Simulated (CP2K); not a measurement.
**SnSiH5O (SMILES [SiH3][O][SnH2]) at PM6**

What is the vertical electron affinity of SnSiH5O at PM6? 

Program for the calculation: CP2K 2026.2.

### 1 Starting point

SnSiH5O has 8 atoms, charge 0, and is taken as a doublet. SMILES: `[SiH3][O][SnH2]`. Geometry: relaxed at PBE0-D4/def2-TZVP. This is one conformer, not always the lowest.

Bond lengths: Si1–O2 1.631 Å, O2–Sn3 1.970 Å, Si1–H4 1.493 Å, Si1–H5 1.487 Å, Si1–H6 1.489 Å, Sn3–H7 1.723 Å, Sn3–H8 1.730 Å. Angles: Si1–O2–Sn3 136.4°, O2–Si1–H4 111.2°, O2–Si1–H5 109.2°, O2–Si1–H6 111.0°, O2–Sn3–H7 102.4°, O2–Sn3–H8 105.0°, H4–Si1–H5 108.7°, H4–Si1–H6 107.9°, H5–Si1–H6 108.8°, H7–Sn3–H8 112.5°.

### 2 A single-point energy at PM6

molecule.inp

```
&GLOBAL
  PROJECT molecule
  RUN_TYPE ENERGY
  PRINT_LEVEL MEDIUM
&END GLOBAL

&FORCE_EVAL
  METHOD Quickstep
  &DFT
    MULTIPLICITY 2
    UKS T
    &QS
      METHOD PM6
      EPS_DEFAULT 1.0E-10
      &SE
        &COULOMB
          CUTOFF [angstrom] 50
          RC_RANGE [angstrom] 0
        &END COULOMB
        &EXCHANGE
          CUTOFF [angstrom] 50
          RC_RANGE [angstrom] 0
        &END EXCHANGE
      &END SE
    &END QS
    &POISSON
      PERIODIC NONE
      POISSON_SOLVER ANALYTIC
    &END POISSON
    &SCF
      SCF_GUESS ATOMIC
      EPS_SCF 1.0E-06
      MAX_SCF 100
      ADDED_MOS 2
      &DIAGONALIZATION
        ALGORITHM STANDARD
      &END DIAGONALIZATION
      &MIXING
        METHOD DIRECT_P_MIXING
        ALPHA 0.4
      &END MIXING
    &END SCF
    &PRINT
      &MOMENTS
        PERIODIC F
        REFERENCE COM
        MAX_MOMENT 1
      &END MOMENTS
      &MO ON
        ENERGIES T
        OCCUPATION_NUMBERS T
        NDIGITS 6
        &EACH
          QS_SCF 0
        &END EACH
        ADD_LAST NUMERIC
      &END MO
      &HIRSHFELD OFF
      &END HIRSHFELD
    &END PRINT
  &END DFT
  &SUBSYS
    &CELL
      ABC 14.5 14.7 12.9
      PERIODIC NONE
    &END CELL
    &COORD
      Si    -0.737900     1.075100    -0.480800
      O      0.586900     0.306200     0.078800
      Sn     0.956500    -1.332100     1.108000
      H     -1.877900     0.127700    -0.658800
      H     -0.424600     1.696400    -1.794600
      H     -1.173500     2.142300     0.461900
      H      2.665400    -1.489100     0.950500
      H      0.097400    -2.583700     0.279200
    &END COORD
    &TOPOLOGY
      &CENTER_COORDINATES
      &END CENTER_COORDINATES
    &END TOPOLOGY
  &END SUBSYS
&END FORCE_EVAL
```

Command:

```
$ OMP_NUM_THREADS=1 cp2k.psmp -i molecule.inp > molecule.out 2>&1
```

What it wrote:

```text
CP2K| version string:                                       CP2K version 2026.2
[...]
 GLOBAL| Method name                                                        CP2K
[...]
 GLOBAL| Run type                                                         ENERGY
[...]
                             - Atoms:                                          8
[...]
                             - Spherical basis functions:                     22
[...]
 Number of electrons:                                                         10
[...]
     1 P_Mix/Diag. 0.40E+00    0.0     0.44957554       -14.5685546038 -1.46E+01
[...]
    20 DIIS/Diag.  0.13E-06    0.0     0.00000026       -18.5919751383 -1.53E-12
  *** SCF run converged in    20 steps ***
  Core-core repulsion energy [eV]:                            735.11438095999483
  Core Hamiltonian energy [eV]:                              -809.83882206691419
  Two-electron integral energy [eV]:                         -862.37786206412954
  Electronic energy [eV]:                                   -1241.02775309897902
  Total energy [eV]:                                         -505.91337213898413
  Atomic reference energy [eV]:                               504.84031634426179
  Heat of formation [kcal/mol]:                               -24.74525644105298
[...]
 SE_DIPOLE| Moment [Debye]         -0.87119253       3.23030135      -1.58534613
 SE_DIPOLE| Derivative [a.u.]       0.00000000       0.00000000       0.00000000
 ENERGY| Total FORCE_EVAL ( QS ) energy [hartree]            -18.591975138268818
[...]
```

Run time: 0.24 s. Hardware: 1 thread of Arm Neoverse V2, shared host.

### 3 The singlet anion

job.inp

```
&GLOBAL
    PROJECT job
    RUN_TYPE ENERGY
    PRINT_LEVEL MEDIUM
&END GLOBAL
&FORCE_EVAL
    METHOD QS
    &DFT
        CHARGE -1
        &QS
            METHOD PM6
            EPS_DEFAULT 1.0E-10
            &SE
                &COULOMB
                    CUTOFF [angstrom] 50
                    RC_RANGE [angstrom] 0
                &END COULOMB
                &EXCHANGE
                    CUTOFF [angstrom] 50
                    RC_RANGE [angstrom] 0
                &END EXCHANGE
            &END SE
        &END QS
        &POISSON
            PERIODIC NONE
            POISSON_SOLVER ANALYTIC
        &END POISSON
        &SCF
            SCF_GUESS ATOMIC
            EPS_SCF 1.0E-06
            MAX_SCF 100
            ADDED_MOS 2
            &DIAGONALIZATION
                ALGORITHM STANDARD
            &END DIAGONALIZATION
            &MIXING
                METHOD DIRECT_P_MIXING
                ALPHA 0.4
            &END MIXING
        &END SCF
        &PRINT
            &MOMENTS
                PERIODIC F
                REFERENCE COM
                MAX_MOMENT 1
            &END MOMENTS
            &MO ON
                ENERGIES T
                OCCUPATION_NUMBERS T
                NDIGITS 6
                &EACH
                    QS_SCF 0
                &END EACH
                ADD_LAST NUMERIC
            &END MO
            &HIRSHFELD OFF
            &END HIRSHFELD
        &END PRINT
    &END DFT
    &SUBSYS
        &CELL
            ABC 14.5 14.7 12.9
            PERIODIC NONE
        &END CELL
        &COORD
            Si    -0.737900     1.075100    -0.480800
            O      0.586900     0.306200     0.078800
            Sn     0.956500    -1.332100     1.108000
            H     -1.877900     0.127700    -0.658800
            H     -0.424600     1.696400    -1.794600
            H     -1.173500     2.142300     0.461900
            H      2.665400    -1.489100     0.950500
            H      0.097400    -2.583700     0.279200
        &END COORD
        &TOPOLOGY
            &CENTER_COORDINATES
            &END CENTER_COORDINATES
        &END TOPOLOGY
    &END SUBSYS
&END FORCE_EVAL
```

Command:

```
$ OMP_NUM_THREADS=1 cp2k.psmp -i job.inp > job.out 2>&1
```

What it wrote:

```text
CP2K| version string:                                       CP2K version 2026.2
[...]
 GLOBAL| Method name                                                        CP2K
[...]
 GLOBAL| Run type                                                         ENERGY
[...]
                             - Atoms:                                          8
[...]
                             - Spherical basis functions:                     22
[...]
 Number of electrons:                                                         20
[...]
     1 P_Mix/Diag. 0.40E+00    0.0     0.89403305       -14.6859683915 -1.47E+01
[...]
    18 DIIS/Diag.  0.21E-06    0.0     0.00000040       -18.6593309770 -1.13E-11
  *** SCF run converged in    18 steps ***
  Core-core repulsion energy [eV]:                            735.11438095999483
  Core Hamiltonian energy [eV]:                              -829.14556472804486
  Two-electron integral energy [eV]:                         -827.43006790892082
  Electronic energy [eV]:                                   -1242.86059868250527
  Total energy [eV]:                                         -507.74621772251049
  Atomic reference energy [eV]:                               504.84031634426179
  Heat of formation [kcal/mol]:                               -67.01168303720858
[...]
 SE_DIPOLE| Moment [Debye]         -0.89544643       2.15301994       1.18221920
 SE_DIPOLE| Derivative [a.u.]       0.00000000       0.00000000       0.00000000
 ENERGY| Total FORCE_EVAL ( QS ) energy [hartree]            -18.659330977030571
[...]
```

Wall time 0.22 s (1 thread of Arm Neoverse V2, shared host).

### 4 Outcome

At PM6:

| quantity | value |
| --- | --- |
| doublet SnSiH5O: total energy | -18.59198 Eh |
| doublet SnSiH5O: dipole moment | 3.70 D |
| doublet SnSiH5O: HOMO energy (highest over α and β) | -7.95 eV |
| doublet SnSiH5O: LUMO energy (lowest over α and β) | -1.66 eV |
| doublet SnSiH5O: heat of formation | -24.7 kcal/mol |
| singlet anion: total energy | -18.65933 Eh |
| singlet anion: HOMO energy | -2.02 eV |
| singlet anion: LUMO energy | 4.06 eV |
| singlet anion: HOMO–LUMO gap | 6.07 eV |
| singlet anion: heat of formation | -67.0 kcal/mol |
| vertical electron affinity (to the singlet anion) | 1.833 eV |

In words: At fixed nuclei the extra electron is bound by 1.83 eV (177 kJ/mol). A minimal valence basis can't be trusted even for the sign of an electron affinity.
